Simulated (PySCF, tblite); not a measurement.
**C₃H₇FGeSi: geometry, infrared bands and NMR shifts**

What infrared bands and NMR shifts should C₃H₇FGeSi (`C#C[Si@H](F)[GeH2][CH3]`) show?

Computed with tblite 0.8.0 and PySCF 2.14.0, with density-fitted response routines of our own, on a single molecule in the gas phase. Atoms are numbered from 0 throughout.

### 1 The molecule as given

13 atoms, charge 0, multiplicity 1; geometry from: force field or distance geometry start.

Bonds of the start (Å): C0–C1 1.22, C1–Si2 1.81, Si2–F3 1.68, Si2–Ge4 2.32, Ge4–C5 1.92, C0–H6 1.06, Si2–H7 1.48, Ge4–H8 1.55, Ge4–H9 1.55, C5–H10 1.11, C5–H11 1.11, C5–H12 1.13.

### 2 Optimising the geometry with GFN2-xTB

What the job is given:

```
{"job": {"kind": "relax", "xc": "GFN2-xTB", "basis": "xTB"}, "charge": 0, "multiplicity": 1}
C      2.474800     1.198800     1.058600
C      1.906900     0.261700     0.520800
Si     1.078800    -1.160000    -0.228100
F      2.012700    -1.718000    -1.511300
Ge    -1.024600    -0.495200    -0.955000
C     -1.777900     0.712800     0.339300
H      2.938200     2.038800     1.508300
H      0.972900    -2.269100     0.749800
H     -0.865000     0.294400    -2.278800
H     -1.977600    -1.712900    -1.069000
H     -1.140600     1.618300     0.428400
H     -2.802700     1.067400     0.087900
H     -1.800300     0.163400     1.331300
```

Run with:

```bash
OMP_NUM_THREADS=1 python probes_run.py task.json out
```

This one command runs all jobs of the session in turn.

The program printed:

```text
step      E/eV     max force
  0    -499.28429    2.834
  1    -499.30752    6.173
  2    -499.45538    1.117
  3    -499.47898    0.432
  4    -499.50081    0.370
  5    -499.52716    0.650
  6    -499.53920    0.412
  7    -499.54974    0.256
  8    -499.55899    0.367
  9    -499.56793    0.376
 10    -499.57167    0.179
 11    -499.57280    0.087
 12    -499.57350    0.109
 13    -499.57430    0.126
 14    -499.57491    0.101
 15    -499.57528    0.043
 16    -499.57551    0.047
 17    -499.57574    0.065
 18    -499.57599    0.062
 19    -499.57623    0.043
 20    -499.57645    0.040
 21    -499.57667    0.052
 22    -499.57689    0.053
 23    -499.57712    0.045
 24    -499.57741    0.066
 25    -499.57780    0.078
 26    -499.57825    0.081
 27    -499.57862    0.054
 28    -499.57888    0.048
 29    -499.57912    0.059
 30    -499.57945    0.090
 31    -499.57988    0.093
 32    -499.58025    0.055
 33    -499.58045    0.029
 34    -499.58056    0.038
 35    -499.58069    0.043
 36    -499.58083    0.044
 37    -499.58094    0.030
 38    -499.58100    0.019
 39    -499.58105    0.026
 40    -499.58113    0.034
 41    -499.58124    0.032
 42    -499.58134    0.024
 43    -499.58140    0.015
 44    -499.58143    0.016
 45    -499.58146    0.019
 46    -499.58154    0.037
 47    -499.58168    0.052
 48    -499.58186    0.053
 49    -499.58202    0.032
 50    -499.58210    0.020
 51    -499.58216    0.026
 52    -499.58225    0.041
 53    -499.58237    0.048
 54    -499.58249    0.038
 55    -499.58257    0.016
 56    -499.58260    0.015
 57    -499.58263    0.014
 58    -499.58267    0.021
 59    -499.58272    0.025
 60    -499.58277    0.021
 61    -499.58280    0.014
 62    -499.58281    0.009
```

Along the way: (not every step is listed)

```csv
step,energy from step 0 (eV),largest force (eV/Å)
0,0.0000,2.8344
1,-0.0232,6.1725
2,-0.1711,1.1166
3,-0.1947,0.4320
4,-0.2165,0.3697
5,-0.2429,0.6502
6,-0.2549,0.4120
7,-0.2654,0.2558
8,-0.2747,0.3674
12,-0.2892,0.1089
16,-0.2912,0.0465
20,-0.2922,0.0405
24,-0.2931,0.0657
28,-0.2946,0.0482
32,-0.2960,0.0551
36,-0.2965,0.0440
40,-0.2968,0.0335
44,-0.2971,0.0157
48,-0.2976,0.0535
52,-0.2980,0.0406
56,-0.2983,0.0151
57,-0.2983,0.0142
58,-0.2984,0.0214
59,-0.2984,0.0249
60,-0.2985,0.0212
61,-0.2985,0.0136
62,-0.2985,0.0090
```

Close pairs (by a distance rule), those that changed most:

```
  bond  before (Å)  after (Å)  change (Å)
Si2–F3       1.682      1.614      -0.068
C5–H12       1.134      1.088      -0.047
Ge4–C5       1.924      1.969      +0.045
C1–Si2       1.808      1.850      +0.042
Ge4–H8       1.550      1.509      -0.041
Ge4–H9       1.550      1.512      -0.039
C5–H11       1.113      1.087      -0.027
C5–H10       1.111      1.088      -0.023
```

The final coordinates are the input of the step that follows.

### 3 Harmonic vibrations with GFN2-xTB

What the job is given:

```
{"job": {"kind": "ir", "xc": "GFN2-xTB", "basis": "xTB"}, "charge": 0, "multiplicity": 1}
C      2.579816     1.178079     1.074275
C      2.031140     0.229501     0.579211
Si     1.109099    -1.174087    -0.196070
F      1.965364    -1.631535    -1.485262
Ge    -1.004763    -0.491522    -0.919445
C     -1.870308     0.746951     0.343020
H      3.078573     1.998116     1.506477
H      1.166156    -2.332714     0.689136
H     -1.001254     0.162883    -2.279150
H     -1.946147    -1.658110    -1.114964
H     -1.258819     1.634232     0.490150
H     -2.844905     1.063733    -0.018295
H     -2.008340     0.274959     1.313188
```

The program printed:

```text
mode    cm-1     km/mol
  1       8.3      0.13
  2      63.2      0.32
  3     113.9      3.77
  4     126.6      3.96
  5     141.9      1.69
  6     157.1      4.93
  7     251.0     19.07
  8     277.9     35.85
  9     334.4     11.36
 10     377.7     10.38
 11     569.9    103.65
 12     589.3     76.44
 13     609.4    121.19
 14     614.8    229.88
 15     657.9     14.29
 16     680.4     41.73
 17     686.9     30.24
 18     692.8    232.29
 19     801.4    256.32
 20     817.4    105.94
 21     828.5     84.46
 22     873.1    246.90
 23    1335.1      2.59
 24    1466.2      0.49
 25    1467.2      0.07
 26    1900.9    397.95
 27    1964.9    553.74
 28    2205.0     39.31
 29    2270.0    307.54
 30    3006.1     35.83
 31    3010.2     22.64
 32    3019.1     17.56
 33    3352.3      0.28
```

The strongest bands and the atoms that carry them (share of the mass-weighted mode):

```
cm⁻¹  km/mol                                atoms
 609   121.2                     H7 60 %, H9 14 %
 615   229.9            H7 37 %, H9 31 %, H8 13 %
 693   232.3  H6 30 %, Si2 30 %, C0 16 %, H7 10 %
 801   256.3          F3 33 %, Si2 28 %, H11 13 %
 873   246.9                     H9 48 %, H8 46 %
1901   397.9                     H9 63 %, H8 36 %
1965   553.7                     H8 62 %, H9 36 %
2270   307.5                              H7 97 %
```

### 4 Nuclear shieldings: PBE0/pcSseg-1

The job, as its differences from that of step 3:

```diff
@@ -1,2 +1,2 @@
-{"job": {"kind": "ir", "xc": "GFN2-xTB", "basis": "xTB"}, "charge": 0, "multiplicity": 1}
+{"job": {"kind": "nmr", "xc": "PBE0", "basis": "pcSseg-1"}, "charge": 0, "multiplicity": 1}
 C      2.579816     1.178079     1.074275
```

Method: GIAO PBE0/pcSseg-1 NMR shielding, non-relativistic, gas phase.

The program printed:

```text
coarse grid: 51976 points
cycle   1  E = -2583.8690915032  dE = -2.441e-01  |g| = 1.053e+00  |ddm| = 3.458e+00
cycle   2  E = -2583.7773906713  dE =  9.170e-02  |g| = 1.257e+00  |ddm| = 1.554e+00
cycle   3  E = -2583.9868675395  dE = -2.095e-01  |g| = 1.688e-01  |ddm| = 1.017e+00
cycle   4  E = -2583.9906843599  dE = -3.817e-03  |g| = 5.779e-02  |ddm| = 1.583e-01
cycle   5  E = -2583.9911332163  dE = -4.489e-04  |g| = 1.271e-02  |ddm| = 5.213e-02
cycle   6  E = -2583.9911641542  dE = -3.094e-05  |g| = 7.078e-03  |ddm| = 1.306e-02
cycle   7  E = -2583.9911759784  dE = -1.182e-05  |g| = 1.419e-03  |ddm| = 5.464e-03
cycle   8  E = -2583.9911764737  dE = -4.953e-07  |g| = 3.655e-04  |ddm| = 1.412e-03
final grid: 107800 points
cycle   9  E = -2583.9911264139  dE =  8.559e-09  |g| = 5.251e-04  |ddm| = 1.303e-03
cycle  10  E = -2583.9911262594  dE =  1.545e-07  |g| = 9.389e-04  |ddm| = 1.129e-03
cycle  11  E = -2583.9911264797  dE = -2.203e-07  |g| = 1.798e-04  |ddm| = 7.004e-04
cycle  12  E = -2583.9911264879  dE = -8.180e-09  |g| = 1.211e-05  |ddm| = 1.380e-04
cycle  13  E = -2583.9911264879  dE = -2.728e-11  |g| = 3.487e-06  |ddm| = 1.379e-05
converged SCF energy = -2583.9911264879

GIAO shielding tensors (ppm)
atom      isotropic    diamagn.    paramagn.     s11        s22        s33       span
  0 C       78.870     258.949    -180.079     -1.455      4.169    233.897    235.352
  1 C       98.591     260.905    -162.314     -1.006      6.402    290.377    291.384
  2 Si     352.433     876.523    -524.090    265.008    362.146    430.145    165.137
  3 F      387.998     464.011     -76.013    348.716    372.871    442.406     93.690
  4 Ge    1598.037    2759.459   -1161.422   1539.346   1551.483   1703.283    163.938
  5 C      196.738     252.351     -55.614    194.168    196.167    199.879      5.711
  6 H       29.324      32.352      -3.028     24.416     24.922     38.634     14.218
  7 H       25.986      27.197      -1.211     23.200     23.862     30.895      7.695
  8 H       27.921      30.412      -2.491     21.652     22.552     39.559     17.908
  9 H       27.995      29.889      -1.894     21.437     22.672     39.875     18.438
 10 H       31.308      32.438      -1.130     25.558     29.191     39.174     13.616
 11 H       31.321      29.333       1.988     25.681     27.858     40.424     14.742
 12 H       31.562      31.314       0.248     26.452     28.445     39.790     13.339
```

Run time: 37 s. Hardware: 1 thread of Arm Neoverse V1, shared host; peak memory 0.72 GiB.

Shifts follow as δ = σ(reference) − σ, with reference shieldings (ppm) from runs at the same level and on the same kind of geometry: 1H TMS 31.72, 13C TMS 186.9, 29Si TMS 349.2, 19F CFCl3 170.9, 73Ge GeMe4 1331. The references are single molecules in the gas phase, so shifts against H2O, NH3, PH3, H3PO4 or CFCl3 are not on the usual liquid scales and can be off by tens of ppm. Atoms listed in one row are averaged.

| atoms | environment | σ (ppm) | δ (ppm) |
| --- | --- | --- | --- |
| C0 | terminal alkyne carbon | 78.9 | 108.1 |
| C1 | alkyne carbon | 98.6 | 88.3 |
| C5 | methyl carbon bonded to Ge | 196.7 | -9.8 |
| H7 | hydrogen on a silicon bonded to C, F, Ge | 25.99 | 5.73 |
| H8 | hydrogen on a germanium bonded to C, Si | 27.92 | 3.80 |
| H9 | hydrogen on a germanium bonded to C, Si | 27.99 | 3.72 |
| H6 | hydrogen on a terminal alkyne carbon | 29.32 | 2.39 |
| H10, H11, H12 | hydrogen on a methyl carbon bonded to Ge | 31.40 | 0.32 |
| Si2 | silicon bonded to C, F, Ge, H | 352.4 | -3.3 |
| F3 | fluorine bonded to Si | 388.0 | -217.1 |
| Ge4 | germanium bonded to C, Si, 2 H | 1598 | -267 |

Charges from the same density, by scheme (e):

```
atoms  Mulliken    IAO  Hirshfeld  ESP fit
   C0     -0.15  -0.17      -0.07    -0.37
   C1     -0.22  -0.35      -0.16    -0.07
  Si2      1.04   0.98       0.37     0.42
   F3     -0.41  -0.53      -0.20    -0.27
  Ge4     -0.13   0.33       0.25     0.30
   C5     -0.55  -0.67      -0.20    -0.48
```

Mayer bond orders: C0–C1 2.53, C1–Si2 0.91, Si2–F3 0.94, Si2–Ge4 0.86, Ge4–C5 0.99.

Orbitals, density, ELF and potential are computed afterwards from the orbital file.

Frontier orbitals at PBE0/pcSseg-1, with the share of their density that lies nearest to each atom:

```csv
orbital,energy (eV),lies on
HOMO,-8.14,C0 23 %; C1 18 %; Ge4 16 %
LUMO,-1.07,"Si2 24 %; C0, C1 about 15 % each; F3 11 %"
```

ELF in a plane through or near 7 of the atoms.

Ten even steps from ' ' (0.00) to '@' (1.00):
```
                                                        
                                                        
                                                        
                                                        
        ==@@@@**..          --##**--                    
      ..%%@@@@@@++::::      %%@@@@##::::==--            
      ..##@@@@%%****++--    %%@@@@%%**@@@@@@**          
        --####..--####==    ++%%@@::++@@@@@@%%          
        ::++**==##%%##++..  ..==##::==@@@@@@++          
        --++##%%::@@++##::..--==**%%##==::              
        ::==****++==@@%%==**++..::..--::                
          ..--==**%%++::..##++--##==::++--..            
                  ..  ##++--%%::..--@@@@@@##..          
                ..--==    --##====%%@@@@@@%%..          
                --**##**--......--%%@@@@@@**            
                --**##**--      ..==%%%%**..            
                ..--==--..                              
                                                        
                                                        
                                                        
```
The map spans 12.0 Å across and 10.1 Å up, centred on the molecule. Atoms in the plane (x, y in Å): C0 (-2.8, 1.2), C1 (-2.1, 0.2), Si2 (-1.0, -1.3), C5 (1.7, 1.1), H9 (2.2, -1.7), H10 (1.1, 1.8), H11 (2.7, 1.3).

On the surface of density 0.002 e/bohr³ the electrostatic potential runs from -1.12 V near F3 to 1.71 V near H6.

### 5 Outcome

| quantity | value |
| --- | --- |
| strongest single infrared mode (GFN2-xTB) | 1965 cm⁻¹, 554 km/mol |
| zero-point energy (GFN2-xTB) | 50.4 kcal/mol |
| 13C shifts against TMS (PBE0/pcSseg-1) | 108.1, 88.3, -9.8 ppm |
| 1H shifts against TMS (PBE0/pcSseg-1, means over atoms taken as alike) | 5.73, 3.80, 3.72, 2.39, 0.32 ppm |
| 29Si shifts against TMS (PBE0/pcSseg-1) | -3.3 ppm |
| 19F shifts against CFCl3 (PBE0/pcSseg-1) | -217.1 ppm |
| 73Ge shifts against GeMe4 (PBE0/pcSseg-1) | -267 ppm |
| surface potential, least and greatest | -1.12 V and 1.71 V |

Over 62 steps the energy fell by 0.299 eV; of the close pairs, Si2–F3 changed most, 1.682 to 1.614 Å. No mode is imaginary among the 33: a minimum at this level. The strongest single mode, at 1965 cm⁻¹, moves mainly H8 and H9. Unscaled tight-binding wavenumbers are off by several per cent, some by more. Its intensities can rank the bands wrongly. At PBE0/pcSseg-1: The largest span, 291 ppm, is at C1, where the paramagnetic term is -162 ppm. By nearest atom (PBE0/pcSseg-1), the HOMO sits on C0 23 %; C1 18 % and the LUMO on Si2 24 %; C0, C1 about 15 % each. Spin-orbit coupling is left out, which matters for shieldings and couplings at and beside the heavy atoms.
